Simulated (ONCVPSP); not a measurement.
**An ONCV potential for silver, from input to tests**

Aim: build the potential from the settings below, then test how well it stands in for the atom: other configurations, scattering, ghost states and the plane-wave cutoff that it needs.

Program: ONCVPSP 4.0.1. Reference atom: PBE, scalar-relativistic, spherical and spin-unpolarised. All values are calculated.

## Step 1: Settings

The settings as typed:

| Item | Value |
| --- | --- |
| element | silver (Ag, Z = 47) |
| type | optimised norm-conserving Vanderbilt (ONCV) |
| frozen core | [Kr] |
| valence charge | 11 |
| reference configuration | 4d10 5s1 |
| partial waves | 5s: rc 2.15 bohr, ncon 5, nbas 8, qcut 3.3 1/bohr, 2 projectors, debl 2 Ha; p scattering state at 0.36 Ha: rc 1.90 bohr, ncon 4, nbas 8, qcut 4.6 1/bohr, 2 projectors, debl 3.2 Ha; 4d: rc 1.85 bohr, ncon 4, nbas 8, qcut 8.9 1/bohr, 1 projector |
| local potential | polynomial inside 1.50 bohr (lpopt 5, dvloc0 6 Ha) |
| core correction | Teter function, fcfact 3.75, rcfact 1.45 |

The outer shells as boxes (Hund's rule for the drawing; the calculation is spin-unpolarised):

```
[Kr] core
4d [↑↓][↑↓][↑↓][↑↓][↑↓]
5s [↑ ]
```

## Step 2: Generation

Ag.dat reads:

```
# ATOM AND REFERENCE CONFIGURATION
# atsym  z   nc   nv     iexc    psfile
  Ag 47.00    8    2        4      upf
#
#   n    l    f
    1    0    2.00
    2    0    2.00
    2    1    6.00
    3    0    2.00
    3    1    6.00
    3    2   10.00
    4    0    2.00
    4    1    6.00
    4    2   10.00
    5    0    1.00
#
# PSEUDOPOTENTIAL AND OPTIMIZATION
# lmax
    2
#
#   l,   rc,      ep,       ncon, nbas, qcut
    0    2.15    0.00    5    8    3.30
    1    1.90    0.36    4    8    4.60
    2    1.85    0.00    4    8    8.90
#
# LOCAL POTENTIAL
# lloc, lpopt,  rc(5),   dvloc0
    4    5    1.50    6.00
#
# VANDERBILT-KLEINMAN-BYLANDER PROJECTORs
# l, nproj, debl
    0    2    2.00
    1    2    3.20
    2    1    1.40
#
# MODEL CORE CHARGE
# icmod, fcfact, rcfact
    3    3.75    1.45
#
# LOG DERIVATIVE ANALYSIS
# epsh1, epsh2, depsh
   -2.00    5.00    0.02
#
# OUTPUT GRID
# rlmax, drl
    6.00    0.01
#
# TEST CONFIGURATIONS
# ncnf
    4
# nvcnf
#   n    l    f
    2
    4    2   10.00
    5    0    0.00
#
    2
    4    2    9.00
    5    0    0.00
#
    2
    4    2    8.00
    5    0    0.00
#
    2
    4    2   10.00
    5    0    0.50
#
```

Launch:

```sh
$ oncvpsp.x < Ag.dat > Ag.out
```

What the program wrote to Ag.out (without the consistency checks and plot data):

```text
ONCVPSP  (Optimized Norm-Conservinng Vanderbilt PSeudopotential)
scalar-relativistic version 4.0.1

#   n    l    f        energy (Ha)
    1    0    2.00    -9.3087679E+02
    2    0    2.00    -1.3705765E+02
    2    1    6.00    -1.2293436E+02
    3    0    2.00    -2.5126150E+01
    3    1    6.00    -2.0487494E+01
    3    2   10.00    -1.3173800E+01
    4    0    2.00    -3.4930888E+00
    4    1    6.00    -2.1523078E+00
    4    2   10.00    -2.7354493E-01
    5    0    1.00    -1.6188004E-01

Reference configufation results
  iterations    31
  all-electron total energy (Ha)   -5.31603482D+03

Begin loop to  construct optimized pseudo wave functions
and semi-local pseudopoentials for all angular momenta

   Wellstate for l =  0  n =  7
     eigenvalue =   1.8381
     asymptotic potential =   2.3381
     half-point radius =  4.5438

Calculating optimized projector #   1

 for l=   0

    Fraction of norm inside rc  0.209275
    Optimizing pswf for qcut=   3.30 a_B^-1,  ecut=   5.43 Ha
    Residual kinetic energy error=  9.42D-04 Ha

    Energy error per electron        Cutoff
         Ha          eV             Ha
         0.01000     0.27211        2.39
         0.00100     0.02721        4.92
         0.00010     0.00272       31.41
         0.00001     0.00027       37.16

Calculating optimized projector #   2

 for l=   0

    Fraction of norm inside rc  0.127743
    Optimizing pswf for qcut=   3.30 a_B^-1,  ecut=   5.43 Ha
    Residual kinetic energy error=  8.10D-03 Ha

    Energy error per electron        Cutoff
         Ha          eV             Ha
         0.01000     0.27211        5.30
         0.00100     0.02721        6.89
         0.00010     0.00272        9.08
         0.00001     0.00027       37.31

   Wellstate for l =  1  n =  5
     eigenvalue =   0.3600
     asymptotic potential =   0.8600
     half-point radius =  3.0073

   Wellstate for l =  1  n =  7
     eigenvalue =   3.5600
     asymptotic potential =   4.0600
     half-point radius =  3.5389

Calculating optimized projector #   1

 for l=   1

    Fraction of norm inside rc  0.178149
    Optimizing pswf for qcut=   4.59 a_B^-1,  ecut=  10.56 Ha
    Residual kinetic energy error=  5.34D-03 Ha

    Energy error per electron        Cutoff
         Ha          eV             Ha
         0.01000     0.27211        8.99
         0.00100     0.02721       46.27
         0.00010     0.00272       58.32
         0.00001     0.00027       83.68

Calculating optimized projector #   2

 for l=   1

    Fraction of norm inside rc  0.132663
    Optimizing pswf for qcut=   4.59 a_B^-1,  ecut=  10.56 Ha
    Residual kinetic energy error=  2.13D-02 Ha

    Energy error per electron        Cutoff
         Ha          eV             Ha
         0.01000     0.27211       12.53
         0.00100     0.02721       60.70
         0.00010     0.00272       75.47
         0.00001     0.00027       98.71

Calculating optimized projector #   1

 for l=   2

    Fraction of norm inside rc  0.794218
    Optimizing pswf for qcut=   8.89 a_B^-1,  ecut=  39.55 Ha
    Residual kinetic energy error=  1.58D-07 Ha

    Energy error per electron        Cutoff
         Ha          eV             Ha
         0.01000     0.27211       21.52
         0.00100     0.02721       26.79
         0.00010     0.00272       31.11
         0.00001     0.00027       34.45

Construct Vanderbilt / Kleinmman-Bylander projectors

B matrix Hermiticity error, ll=   0
   1   2   -8.9463E-05

  Orthonormal projector coefficients -9.0864E+00  1.9121E+00

B matrix Hermiticity error, ll=   1
   1   2   -2.2039E-04

  Orthonormal projector coefficients -6.8476E+00  2.1136E+00

Model core correction analysis
  based on d2Exc/dn_idn_j

d2excae - all-electron derivatives

   -1.841674D-02   -7.484028D-03
   -7.482780D-03   -2.889582D-02

d2excps - pseudofunction derivatives with no core correction

   -2.836210D-02   -8.324933D-03
   -8.323256D-03   -2.981553D-02

rms 2nd derivative error    5.029157E-03

rmatch, rhocmatch    1.0730    7.3814

Teter function model core charge with specified parameters

d2excps - pseudofunction derivatives with core correction

   -2.012227D-02   -7.895967D-03
   -7.894468D-03   -2.938682D-02

rms 2nd derivative error    9.339594E-04

Pseudoatom total energy  -37.588945

Diagnostic tests using Vanderbilt-Kleinman-Bylander pseudopotentials
  1 or more projectors used as specified by nproj input data

   l    rcore       rmatch      e in        delta e   norm test  slope test

   0   2.1604626   2.2260589  -0.1618800  -0.0000002   1.0000321   1.0000246
run_diag: lschvkbbe ERROR   2   2   0  60  1.83811996E+00  1.60430796E+00
   0   2.1604626   2.2260589   1.8381200  -0.2338120   0.0775652   1.0854862

   1   1.9054132   1.9632656   0.3600000   0.0000098   1.0004055   1.0004055
run_diag: lschvkbbe ERROR   2   2   1  60  3.56000001E+00  3.15400001E+00
   1   1.9054132   1.9632656   3.5600000  -0.4060000   0.2073445   0.4375341

   2   1.8603611   1.9168456  -0.2735449  -0.0000018   0.9999978   1.0000061

 Testing for bound ghosts
   n   l    E NL Schr. Eq   E Basis Diag.   E Cutoff

       0                       -6.549379     55.69  WARNING - GHOST(-)
   1   0       -0.161880       -0.150368     55.69

       1                       -1.457492     82.35  WARNING - GHOST(-)
   2   1       -0.026930        0.064203     82.35

   3   2       -0.273547       -0.272776     74.73

 Testing for highly-localized positive-energy ghosts
       l    <radius>/rc     E Basis Diag.   E Cutoff

Test configuration 0

   n   l     f        eae           eps        diff
   1   0  2.0000 -930.87678786
   2   0  2.0000 -137.05765162
   2   1  6.0000 -122.93436299
   3   0  2.0000  -25.12614981
   3   1  6.0000  -20.48749408
   3   2 10.0000  -13.17380009
   4   0  2.0000   -3.49308877
   4   1  6.0000   -2.15230783
   4   2 10.0000   -0.27354493   -0.27354671   -1.78D-06
   5   0  1.0000   -0.16188004   -0.16188022   -1.79D-07

    Total energies and differences
      AE_ref= -5.31603482D+03  AE_tst= -5.31603482D+03  dif=  0.00D+00
      PS_ref= -3.75889454D+01  PS_tst= -3.75889454D+01  dif= -4.97D-13
      PSP excitation error=  4.97D-13

Test configuration 1

   n   l     f        eae           eps        diff
   1   0  2.0000 -931.17794105
   2   0  2.0000 -137.35471882
   2   1  6.0000 -123.23165041
   3   0  2.0000  -25.42459222
   3   1  6.0000  -20.78592568
   3   2 10.0000  -13.47187614
   4   0  2.0000   -3.79534359
   4   1  6.0000   -2.45573665
   4   2 10.0000   -0.57471253   -0.57333003    1.38D-03

    Total energies and differences
      AE_ref= -5.31603482D+03  AE_tst= -5.31574974D+03  dif=  2.85D-01
      PS_ref= -3.75889454D+01  PS_tst= -3.73037443D+01  dif=  2.85D-01
      PSP excitation error= -1.22D-04

Test configuration 2

   n   l     f        eae           eps        diff
   1   0  2.0000 -931.71426486
   2   0  2.0000 -137.89520165
   2   1  6.0000 -123.77184656
   3   0  2.0000  -25.96282433
   3   1  6.0000  -21.32416253
   3   2 10.0000  -14.01061277
   4   0  2.0000   -4.32171691
   4   1  6.0000   -2.97584812
   4   2  9.0000   -1.06173819   -1.06534994   -3.61D-03

    Total energies and differences
      AE_ref= -5.31603482D+03  AE_tst= -5.31493707D+03  dif=  1.10D+00
      PS_ref= -3.75889454D+01  PS_tst= -3.64903774D+01  dif=  1.10D+00
      PSP excitation error= -8.16D-04

Test configuration 3

   n   l     f        eae           eps        diff
   1   0  2.0000 -932.32996728
   2   0  2.0000 -138.51675968
   2   1  6.0000 -124.39310896
   3   0  2.0000  -26.57836582
   3   1  6.0000  -21.93971211
   3   2 10.0000  -14.62717815
   4   0  2.0000   -4.91358089
   4   1  6.0000   -3.55868593
   4   2  8.0000   -1.60745893   -1.62204726   -1.46D-02

    Total energies and differences
      AE_ref= -5.31603482D+03  AE_tst= -5.31360700D+03  dif=  2.43D+00
      PS_ref= -3.75889454D+01  PS_tst= -3.51515516D+01  dif=  2.44D+00
      PSP excitation error= -9.57D-03

Test configuration 4

   n   l     f        eae           eps        diff
   1   0  2.0000 -931.02046394
   2   0  2.0000 -137.19952226
   2   1  6.0000 -123.07633079
   3   0  2.0000  -25.26866644
   3   1  6.0000  -20.63000604
   3   2 10.0000  -13.31615014
   4   0  2.0000   -3.63745703
   4   1  6.0000   -2.29727108
   4   2 10.0000   -0.41776100   -0.41714418    6.17D-04
   5   0  0.5000   -0.28352925   -0.28359848   -6.92D-05

    Total energies and differences
      AE_ref= -5.31603482D+03  AE_tst= -5.31592395D+03  dif=  1.11D-01
      PS_ref= -3.75889454D+01  PS_tst= -3.74780367D+01  dif=  1.11D-01
      PSP excitation error= -4.05D-05
```

It took 3.9 s on 1 thread, shared host.

Partial waves on a coarse radial grid (AE all-electron, PS pseudo):

```csv
r (bohr),5s AE,5s PS,4d AE,4d PS
0.108,-0.0998,0.0059,-0.2419,0.0054
0.215,0.1260,0.0115,-0.4480,0.0399
0.322,0.1461,0.0175,-0.3101,0.1218
0.430,-0.0074,0.0262,-0.0024,0.2536
0.538,-0.1654,0.0403,0.3141,0.4189
0.645,-0.2530,0.0615,0.5662,0.5891
0.752,-0.2641,0.0899,0.7400,0.7383
0.860,-0.2164,0.1241,0.8428,0.8472
0.968,-0.1324,0.1614,0.8883,0.9059
1.075,-0.0327,0.1994,0.8933,0.9179
1.182,0.0705,0.2381,0.8720,0.8952
1.290,0.1699,0.2792,0.8343,0.8507
1.398,0.2602,0.3233,0.7875,0.7964
1.505,0.3385,0.3701,0.7369,0.7405
1.612,0.4053,0.4184,0.6853,0.6862
1.720,0.4614,0.4655,0.6341,0.6341
1.828,0.5069,0.5078,0.5848,0.5848
1.935,0.5426,0.5426,0.5387,0.5387
2.042,0.5698,0.5698,0.4955,0.4955
2.150,0.5899,0.5899,0.4550,0.4550
2.258,0.6034,0.6034,0.4175,0.4175
2.365,0.6114,0.6113,0.3833,0.3833
2.472,0.6145,0.6145,0.3518,0.3518
2.580,0.6137,0.6137,0.3226,0.3226
2.688,0.6094,0.6094,0.2958,0.2958
2.795,0.6023,0.6023,0.2715,0.2715
```

Densities times 4π (e/bohr³); a dash where the program caps the true core:

```
r (bohr)  pseudo valence  true core  model core
   0.108         0.02784          –       27.26
   0.322           1.433          –       24.16
   0.538           6.067          –       18.88
   0.752           9.653      21.76       12.99
   0.968           8.786      11.02       7.732
   1.182           5.777      4.672       3.952
   1.398           3.299      1.749       1.668
   1.612            1.88     0.6283      0.5634
   1.828           1.101     0.2196      0.1361
   2.042          0.6667    0.07733      0.0192
   2.258          0.4133    0.02707   0.0004528
   2.472          0.2643   0.009633   0.0004048
   2.688          0.1725   0.003422    0.000488
```

## Step 3: The configuration tests of the same run

Excitation and ionisation energies from 4d10 5s1, with the error of the potential.

| valence configuration | charge | ΔE all-electron (eV) | error AE − PS (meV) |
| --- | --- | --- | --- |
| 4d10 5s0 | +1 | 7.757 | -3.3 |
| 4d9 5s0 | +2 | 29.871 | -22 |
| 4d8 5s0 | +3 | 66.064 | -260 |
| 4d10 5s0.5 | +0.5 | 3.017 | -1.1 |

## Step 4: Logarithmic derivatives

Taken from the files of the generation run. The phase is arctan(r·R′/R) of the radial function R, unwrapped, with energies in Ha. A pole is an energy at which the radial function vanishes at the test radius. The pseudo phase is shifted by a multiple of π to meet the all-electron one at the reference energy. Levels narrower than the energy grid can be missing from the poles. The last column is the largest difference on the grid between −0.5 and +0.5 Ha.

```tsv
channel	radius (bohr)	reference (Ha)	poles AE	poles PS	window around the reference with phases within 0.05 rad (Ha)	largest difference near zero (rad)
s	2.19	-0.16	1.97	1.97	below 3.9	0.000
p	1.93	0.36	4.27	-1.36, 4.28	above -0.9	0.012
d	1.88	-0.27	0.25	0.26	below 1.4	0.006
```

Phases (rad) along the scan:

```csv
E (Ha),p AE,p PS,d AE,d PS
-1.98,1.549,4.208,1.175,1.177
-1.62,1.382,3.275,1.092,1.096
-1.26,1.293,1.453,0.933,0.940
-0.90,1.211,1.258,0.518,0.529
-0.54,1.108,1.127,-0.595,-0.590
-0.18,0.954,0.961,-1.294,-1.294
0.18,0.685,0.686,-1.540,-1.536
0.54,0.190,0.191,-1.674,-1.666
0.90,-0.458,-0.453,-1.783,-1.766
1.26,-0.904,-0.899,-1.902,-1.868
1.62,-1.141,-1.138,-2.073,-2.000
1.98,-1.277,-1.274,-2.381,-2.206
2.34,-1.363,-1.362,-2.997,-2.587
2.70,-1.423,-1.422,-3.730,-3.233
3.06,-1.468,-1.468,-4.136,-3.827
3.42,-1.504,-1.504,-4.335,-4.151
3.78,-1.535,-1.535,-4.447,-4.323
4.14,-1.562,-1.561,-4.519,-4.426
4.50,-1.587,-1.586,-4.571,-4.494
4.86,-1.611,-1.609,-4.610,-4.543
```

## Step 5: Plane-wave cutoff and ghosts

Read off the output, the cutoffs (Ha) at which the residual kinetic energy of the hardest occupied pseudo-wave falls to 1 and 0.1 mHa per electron: 27 Ha and 31 Ha.

The program's own ghost test: GHOST(-) flagged for s at -178.2 eV, p at -39.7 eV; no localised positive-energy state flagged.

Cutoff (Ha) at which the first wave of each channel reaches a given error (Ha per electron):

| error | s | p | d |
| --- | --- | --- | --- |
| 1.0e-02 | 2.4 | 9.0 | 21.5 |
| 3.2e-03 | 3.3 | 16.7 | 24.4 |
| 1.0e-03 | 4.9 | 46.3 | 26.8 |
| 3.2e-04 | 25.9 | 53.6 | 29.0 |
| 1.0e-04 | 31.4 | 58.3 | 31.1 |
| 3.2e-05 | 34.5 | 72.1 | 33.0 |
| 1.0e-05 | 37.2 | 83.7 | 34.5 |

## Step 6: Results

| quantity | value |
| --- | --- |
| cutoffs for 1 and 0.1 mHa per electron, occupied waves | 27 Ha and 31 Ha |
| bound ghosts | s at -178.22 eV, p at -39.66 eV |
| GHOST(+) flags | none at low energy |
| largest test error (AE − PS) | -260 meV, for 4d8 5s0 |
| largest phase difference near zero energy, channels read | 0.012 rad |
| rms error of d²Exc/dn², without and with the model core | 5.03 and 0.93 mHa |

**Reading.** A bound ghost (s, p) makes it unfit for use: electrons can fall into a state that the atom doesn't have. By total energies transferability is poor: the largest error is 260 meV on 66.1 eV, for 4d8 5s0. That test lies far up in energy; among those under 40 eV, nearer to bonding, the largest error is 22 meV. By its cutoff, 27 Ha for the looser tolerance, it is of middling hardness. At the looser tolerance the 4d wave is the slowest; 5s needs 5 Ha. That counts occupied waves only; other projectors can need more. Near zero energy the phases of the channels with partial waves agree within 0.012 rad. The pseudo curves have a pole with no partner nearby in the atom's: p at -1.36 Ha.
